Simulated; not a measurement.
# ScH3 (BiF3 type): from the first guess to the electronic structure

What volume does ScH3 (BiF3 type) take, and is it a metal or an insulator at this level? The pressure is brought towards zero step by step, and the electronic structure follows. This structure was made by substitution into a known type, so it needn't be the compound's stable form.

Program: an electronic-structure code. Level of theory: DFT PBE, scalar-relativistic, plane waves, PAW. These are calculated values, not measurements.

1 further run of the same task is left out (set aside as unsound or not needed). Runs told in other sessions of the task aren't counted.

## 1. Starting point

It takes space group Fm-3m (No. 225, cubic). The conventional cell has a = 5.301 Å, b = 5.301 Å, c = 5.301 Å, α = 90.00°, β = 90.00°, γ = 90.00°. Sc (site symmetry m-3m) has 8 H at 2.30 Å in its first shell of neighbours. Around H (site symmetry m-3m) lie 8 H at 2.30 Å. H (site symmetry -43m) is surrounded by 4 Sc at 2.30 Å and 4 H at 2.30 Å.

Coordinates:

```xyz
4
Lattice="0.0000 2.6505 2.6505 2.6505 0.0000 2.6505 2.6505 2.6505 0.0000" Properties=species:S:1:pos:R:3 pbc="T T T"
Sc    0.0000    0.0000    0.0000
H     2.6505    2.6505    2.6505
H     1.3252    1.3252    1.3252
H     3.9757    3.9757    3.9757
```

## 2. The first run

The input, input.yaml:

```yaml
crystal:
  lattice:
    - [0.0, 2.6504923732, 2.6504923732]
    - [2.6504923732, 0.0, 2.6504923732]
    - [2.6504923732, 2.6504923732, 0.0]
  atoms:
    - { symbol: Sc, position: [0.0, 0.0, 0.0] }
    - { symbol: H, position: [0.5, 0.5, 0.5] }
    - { symbol: H, position: [0.25, 0.25, 0.25] }
    - { symbol: H, position: [0.75, 0.75, 0.75] }
basis:
  ecutwfc: 420
  ecutrho_ratio: 4
kpoints:
  mp_grid: { grid: [12, 12, 12] }
hamiltonian:
  xc: pbe
scf:
  occupations: { method: gaussian, width: 0.05 }
output:
  forces: true
  stress: true
  eigenvalues: true
```

On the command line:

```
$ dft run input.yaml --threads 2 --pin off --max-ram 2662MiB --backend cpu --events-out ev --progress --plain --runs-dir out
```

The log of the run, cut to the lines that bear on the results:

```text
Warning: RAYON_NUM_THREADS=2 ignored (pool sized by the plan → 2); use --threads N
[...]
Pseudopotentials: kind: paw
Pseudopotential: Sc, paw, valence charge 11, recommended cutoff 420 eV (normal), Sc.paw
Pseudopotential: H, paw, valence charge 1, recommended cutoff 420 eV (normal), H.paw
Functional definition: PBE
[...]
Crystal: 4 atoms, lattice volume = 37.240 Å³
Basis set: ecut = 420 eV, 725 PW (Γ), exchange–correlation on 54×54×54 points (8 copies of the dense FFT grid, shifted against one another)
Bands: 11, of which v1, the nominal top of the filled ones, is band 7 counted from 1 (6 counted from 0)
Symmetry: 48 space group operations
Space group: Fm-3m (ITA 225), of the structure as read, at distance tolerance 3.3e-5 Å
k-points: 72 of 1728
[...]
SCF iter   1: F=—  HF=-2184.332307 eV  |F-HF|=—  |Δ(HF+E_count)|=         —  Δρ=4.72e-3  dr2=1.07e-2  ethr=1.77e-3  ⟨swp⟩=4.1  Hψ=3910  notcnv=0
[...]
SCF iter   6: F=-2184.328517 eV  HF=-2184.328517 eV  |F-HF|=1.52e-9  |Δ(HF+E_count)|=   9.48e-8  Δρ=2.66e-6  dr2=1.00e-9  ethr=3.45e-10  ⟨swp⟩=2.0  Hψ=2397  notcnv=0
[...]
SCF converged after 6 iterations
Free energy (F): -2184.328517 eV
[...]
E sigma→0 (E₀):  -2184.327553 eV
Entropy (-TS):   -0.001927 eV (-0.482 meV/atom)
Fermi energy:    7.156543 eV
[...]
--- Forces (eV/Å), atoms counted from 1 ---
  atom   1  Sc    -0.00000000     0.00000000    -0.00000000
  atom   2  H      0.00000000    -0.00000000    -0.00000000
  atom   3  H      0.00000000    -0.00000000     0.00000000
  atom   4  H     -0.00000000    -0.00000000     0.00000000
[...]
--- Stress (GPa, compression-positive) ---
      -19.713830       0.000000       0.000000
       -0.000000     -19.713830       0.000000
       -0.000000      -0.000000     -19.713830
  P = ⅓ Tr σ = -19.7138 GPa (-197.138 kbar)
--- Band table (eV; the first three rows and the last of 72) ---
  k-point 0: bands = ["-44.0203", "-22.5308", "-22.5308", "-22.5308", "-2.0760", "6.3019", "7.1312", "7.1312", "7.1312", "8.1951", "8.1951"]
[...]
```

Run time: 0.79 s. Hardware: 2 threads of Arm Neoverse V2, shared host; peak memory 0.31 GiB.

Result: volume 9.310 Å³/atom, pressure -19.71 GPa, a metal on this mesh.

## 3. Stepping to 8.379 Å³/atom

input.yaml, as its differences from that of step 2:

```diff
@@ -2,5 +2,5 @@
   lattice:
-    - [0.0, 2.6504923732, 2.6504923732]
-    - [2.6504923732, 0.0, 2.6504923732]
-    - [2.6504923732, 2.6504923732, 0.0]
+    - [0.0, 2.5590222503, 2.5590222503]
+    - [2.5590222503, 0.0, 2.5590222503]
+    - [2.5590222503, 2.5590222503, 0.0]
   atoms:
```

On the command line:

```
$ dft run input.yaml --threads 2 --pin off --max-ram 2662MiB --backend cpu --events-out ev --progress --plain --runs-dir out
```

The log of the run, cut to the lines that bear on the results:

```text
Warning: RAYON_NUM_THREADS=2 ignored (pool sized by the plan → 2); use --threads N
[...]
[... 4 set-up lines as earlier in the session ...]
[...]
Crystal: 4 atoms, lattice volume = 33.516 Å³
Basis set: ecut = 420 eV, 645 PW (Γ), exchange–correlation on 50×50×50 points (8 copies of the dense FFT grid, shifted against one another)
Bands: 11, of which v1, the nominal top of the filled ones, is band 7 counted from 1 (6 counted from 0)
[... 1 set-up line as earlier in the session ...]
Space group: Fm-3m (ITA 225), of the structure as read, at distance tolerance 3.2e-5 Å
k-points: 72 of 1728
[...]
SCF iter   1: F=—  HF=-2184.753972 eV  |F-HF|=—  |Δ(HF+E_count)|=         —  Δρ=4.94e-3  dr2=9.42e-3  ethr=1.77e-3  ⟨swp⟩=4.1  Hψ=3904  notcnv=0
[...]
SCF iter   6: F=-2184.750104 eV  HF=-2184.750104 eV  |F-HF|=1.03e-10  |Δ(HF+E_count)|=   1.58e-8  Δρ=1.33e-6  dr2=3.19e-10  ethr=1.73e-10  ⟨swp⟩=2.0  Hψ=2404  notcnv=0
[...]
SCF converged after 6 iterations
Free energy (F): -2184.750104 eV
[...]
E sigma→0 (E₀):  -2184.749182 eV
Entropy (-TS):   -0.001843 eV (-0.461 meV/atom)
Fermi energy:    8.283462 eV
[...]
--- Forces (eV/Å), atoms counted from 1 ---
  atom   1  Sc    -0.00000000    -0.00000000    -0.00000000
  atom   2  H      0.00000000     0.00000000     0.00000000
  atom   3  H     -0.00000000     0.00000000    -0.00000000
  atom   4  H     -0.00000000     0.00000000    -0.00000000
[...]
--- Stress (GPa, compression-positive) ---
      -16.151474      -0.000000       0.000000
       -0.000000     -16.151474      -0.000000
        0.000000      -0.000000     -16.151474
  P = ⅓ Tr σ = -16.1515 GPa (-161.515 kbar)
--- Band table (eV; the first three rows and the last of 72) ---
  k-point 0: bands = ["-42.6606", "-21.1674", "-21.1674", "-21.1674", "-1.6181", "7.4219", "8.2598", "8.2598", "8.2598", "9.5102", "9.5102"]
[...]
```

Run time: 0.69 s. Hardware: 2 threads of Arm Neoverse V2, shared host; peak memory 0.3 GiB.

Read off: volume 8.379 Å³/atom, pressure -16.15 GPa, a metal on this mesh.

## 4. Stepping to 7.541 Å³/atom

input.yaml, as its differences from that of step 3:

```diff
@@ -2,5 +2,5 @@
   lattice:
-    - [0.0, 2.5590222503, 2.5590222503]
-    - [2.5590222503, 0.0, 2.5590222503]
-    - [2.5590222503, 2.5590222503, 0.0]
+    - [0.0, 2.4707088176, 2.4707088176]
+    - [2.4707088176, 0.0, 2.4707088176]
+    - [2.4707088176, 2.4707088176, 0.0]
   atoms:
```

On the command line:

```
$ dft run input.yaml --threads 2 --pin off --max-ram 2662MiB --backend cpu --events-out ev --progress --plain --runs-dir out
```

The log of the run, cut to the lines that bear on the results:

```text
Warning: RAYON_NUM_THREADS=2 ignored (pool sized by the plan → 2); use --threads N
[...]
[... 4 set-up lines as earlier in the session ...]
[...]
Crystal: 4 atoms, lattice volume = 30.164 Å³
Basis set: ecut = 420 eV, 609 PW (Γ), exchange–correlation on 48×48×48 points (8 copies of the dense FFT grid, shifted against one another)
Bands: 11, of which v1, the nominal top of the filled ones, is band 7 counted from 1 (6 counted from 0)
[... 1 set-up line as earlier in the session ...]
Space group: Fm-3m (ITA 225), of the structure as read, at distance tolerance 3.1e-5 Å
k-points: 72 of 1728
[...]
SCF iter   1: F=—  HF=-2185.034974 eV  |F-HF|=—  |Δ(HF+E_count)|=         —  Δρ=5.30e-3  dr2=8.49e-3  ethr=1.77e-3  ⟨swp⟩=4.1  Hψ=3946  notcnv=0
[...]
SCF iter   6: F=-2185.031185 eV  HF=-2185.031185 eV  |F-HF|=1.24e-10  |Δ(HF+E_count)|=   7.19e-9  Δρ=9.01e-7  dr2=6.77e-11  ethr=4.93e-11  ⟨swp⟩=1.6  Hψ=2161  notcnv=0
[...]
SCF converged after 6 iterations
Free energy (F): -2185.031185 eV
[...]
E sigma→0 (E₀):  -2185.030304 eV
Entropy (-TS):   -0.001762 eV (-0.440 meV/atom)
Fermi energy:    9.490984 eV
[...]
--- Forces (eV/Å), atoms counted from 1 ---
  atom   1  Sc    -0.00000000    -0.00000000    -0.00000000
  atom   2  H      0.00000000     0.00000000     0.00000000
  atom   3  H     -0.00000000     0.00000000    -0.00000000
  atom   4  H      0.00000000    -0.00000000    -0.00000000
[...]
--- Stress (GPa, compression-positive) ---
      -10.143890       0.000000       0.000000
        0.000000     -10.143890       0.000000
       -0.000000       0.000000     -10.143890
  P = ⅓ Tr σ = -10.1439 GPa (-101.439 kbar)
--- Band table (eV; the first three rows and the last of 72) ---
  k-point 0: bands = ["-41.2021", "-19.6980", "-19.6980", "-19.6980", "-1.0800", "8.6381", "9.4690", "9.4690", "9.4690", "10.9284", "10.9284"]
[...]
```

Wall time 0.64 s (2 threads of Arm Neoverse V2, shared host); peak memory 0.3 GiB.

In short: volume 7.541 Å³/atom, pressure -10.14 GPa, metallic.

## 5. Volume 6.787 Å³/atom

input.yaml, as its differences from that of step 4:

```diff
@@ -2,5 +2,5 @@
   lattice:
-    - [0.0, 2.4707088176, 2.4707088176]
-    - [2.4707088176, 0.0, 2.4707088176]
-    - [2.4707088176, 2.4707088176, 0.0]
+    - [0.0, 2.3854431358, 2.3854431358]
+    - [2.3854431358, 0.0, 2.3854431358]
+    - [2.3854431358, 2.3854431358, 0.0]
   atoms:
```

On the command line:

```
$ dft run input.yaml --threads 2 --pin off --max-ram 2662MiB --backend cpu --events-out ev --progress --plain --runs-dir out
```

The log of the run, cut to the lines that bear on the results:

```text
Warning: RAYON_NUM_THREADS=2 ignored (pool sized by the plan → 2); use --threads N
[...]
[... 4 set-up lines as earlier in the session ...]
[...]
Crystal: 4 atoms, lattice volume = 27.148 Å³
Basis set: ecut = 420 eV, 531 PW (Γ), exchange–correlation on 48×48×48 points (8 copies of the dense FFT grid, shifted against one another)
Bands: 11, of which v1, the nominal top of the filled ones, is band 7 counted from 1 (6 counted from 0)
[... 1 set-up line as earlier in the session ...]
Space group: Fm-3m (ITA 225), of the structure as read, at distance tolerance 3.0e-5 Å
k-points: 72 of 1728
[...]
SCF iter   1: F=—  HF=-2185.145448 eV  |F-HF|=—  |Δ(HF+E_count)|=         —  Δρ=5.92e-3  dr2=8.55e-3  ethr=1.77e-3  ⟨swp⟩=4.1  Hψ=3968  notcnv=0
[...]
SCF converged after 6 iterations
Free energy (F): -2185.141822 eV
[...]
E sigma→0 (E₀):  -2185.140981 eV
Entropy (-TS):   -0.001681 eV (-0.420 meV/atom)
Fermi energy:    10.790306 eV
[...]
--- Forces (eV/Å), atoms counted from 1 ---
  atom   1  Sc    -0.00000000     0.00000000    -0.00000000
  atom   2  H      0.00000000    -0.00000000    -0.00000000
  atom   3  H     -0.00000000     0.00000000     0.00000000
  atom   4  H      0.00000000    -0.00000000    -0.00000000
[...]
--- Stress (GPa, compression-positive) ---
       -0.806708      -0.000000      -0.000000
        0.000000      -0.806708       0.000000
        0.000000       0.000000      -0.806708
  P = ⅓ Tr σ = -0.8067 GPa (-8.067 kbar)
--- Band table (eV; the first three rows and the last of 72) ---
  k-point 0: bands = ["-39.6387", "-18.1118", "-18.1118", "-18.1118", "-0.4488", "9.9600", "10.7677", "10.7677", "10.7677", "12.4603", "12.4603"]
[...]
```

Wall time 0.77 s (2 threads of Arm Neoverse V2, shared host); peak memory 0.3 GiB.

Result: volume 6.787 Å³/atom, pressure -0.81 GPa, metallic.

## 6. Volume 6.739 Å³/atom

input.yaml, as its differences from that of step 5:

```diff
@@ -2,5 +2,5 @@
   lattice:
-    - [0.0, 2.3854431358, 2.3854431358]
-    - [2.3854431358, 0.0, 2.3854431358]
-    - [2.3854431358, 2.3854431358, 0.0]
+    - [0.0, 2.3797777876, 2.3797777876]
+    - [2.3797777876, 0.0, 2.3797777876]
+    - [2.3797777876, 2.3797777876, 0.0]
   atoms:
```

On the command line:

```
$ dft run input.yaml --threads 2 --pin off --max-ram 2662MiB --backend cpu --events-out ev --progress --plain --runs-dir out
```

The log of the run, cut to the lines that bear on the results:

```text
Warning: RAYON_NUM_THREADS=2 ignored (pool sized by the plan → 2); use --threads N
[...]
[... 4 set-up lines as earlier in the session ...]
[...]
Crystal: 4 atoms, lattice volume = 26.955 Å³
Basis set: ecut = 420 eV, 531 PW (Γ), exchange–correlation on 48×48×48 points (8 copies of the dense FFT grid, shifted against one another)
Bands: 11, of which v1, the nominal top of the filled ones, is band 7 counted from 1 (6 counted from 0)
[... 2 set-up lines as earlier in the session ...]
k-points: 72 of 1728
[...]
SCF iter   1: F=—  HF=-2185.146041 eV  |F-HF|=—  |Δ(HF+E_count)|=         —  Δρ=5.98e-3  dr2=8.57e-3  ethr=1.77e-3  ⟨swp⟩=4.1  Hψ=3961  notcnv=0
[...]
SCF converged after 6 iterations
Free energy (F): -2185.142370 eV
[...]
E sigma→0 (E₀):  -2185.141539 eV
Entropy (-TS):   -0.001662 eV (-0.415 meV/atom)
Fermi energy:    10.881759 eV
[...]
--- Forces (eV/Å), atoms counted from 1 ---
  atom   1  Sc    -0.00000000     0.00000000     0.00000000
  atom   2  H      0.00000000    -0.00000000    -0.00000000
  atom   3  H      0.00000000    -0.00000000     0.00000000
  atom   4  H      0.00000000    -0.00000000    -0.00000000
[...]
--- Stress (GPa, compression-positive) ---
       -0.028035       0.000000      -0.000000
       -0.000000      -0.028035       0.000000
       -0.000000       0.000000      -0.028035
  P = ⅓ Tr σ = -0.0280 GPa (-0.280 kbar)
--- Band table (eV; the first three rows and the last of 72) ---
  k-point 0: bands = ["-39.5291", "-18.0001", "-18.0001", "-18.0001", "-0.4023", "10.0534", "10.8590", "10.8590", "10.8590", "12.5683", "12.5683"]
[...]
```

Run time: 0.77 s. Hardware: 2 threads of Arm Neoverse V2, shared host; peak memory 0.3 GiB.

In short: volume 6.739 Å³/atom, pressure -0.03 GPa, no gap.

## 7. Pressure against volume so far

| step | level | mesh | relaxed | volume (Å³/atom) | pressure (GPa) |
| --- | --- | --- | --- | --- | --- |
| 2 | PBE | 12×12×12 | nothing | 9.310 | -19.71 |
| 3 | PBE | 12×12×12 | nothing | 8.379 | -16.15 |
| 4 | PBE | 12×12×12 | nothing | 7.541 | -10.14 |
| 5 | PBE | 12×12×12 | nothing | 6.787 | -0.81 |
| 6 | PBE | 12×12×12 | nothing | 6.739 | -0.03 |

The cell before and after:

| cell as typed | before | after | change |
| --- | --- | --- | --- |
| a (Å) | 3.748 | 3.366 | -10.2 % |
| b (Å) | 3.748 | 3.366 | -10.2 % |
| c (Å) | 3.748 | 3.366 | -10.2 % |
| volume (Å³/atom) | 9.310 | 6.739 | -27.6 % |
| shortest distance (Å) | 2.295 | 2.061 | -10.2 % |
| space group | Fm-3m | Fm-3m | same |

[end of part 1 of 2]
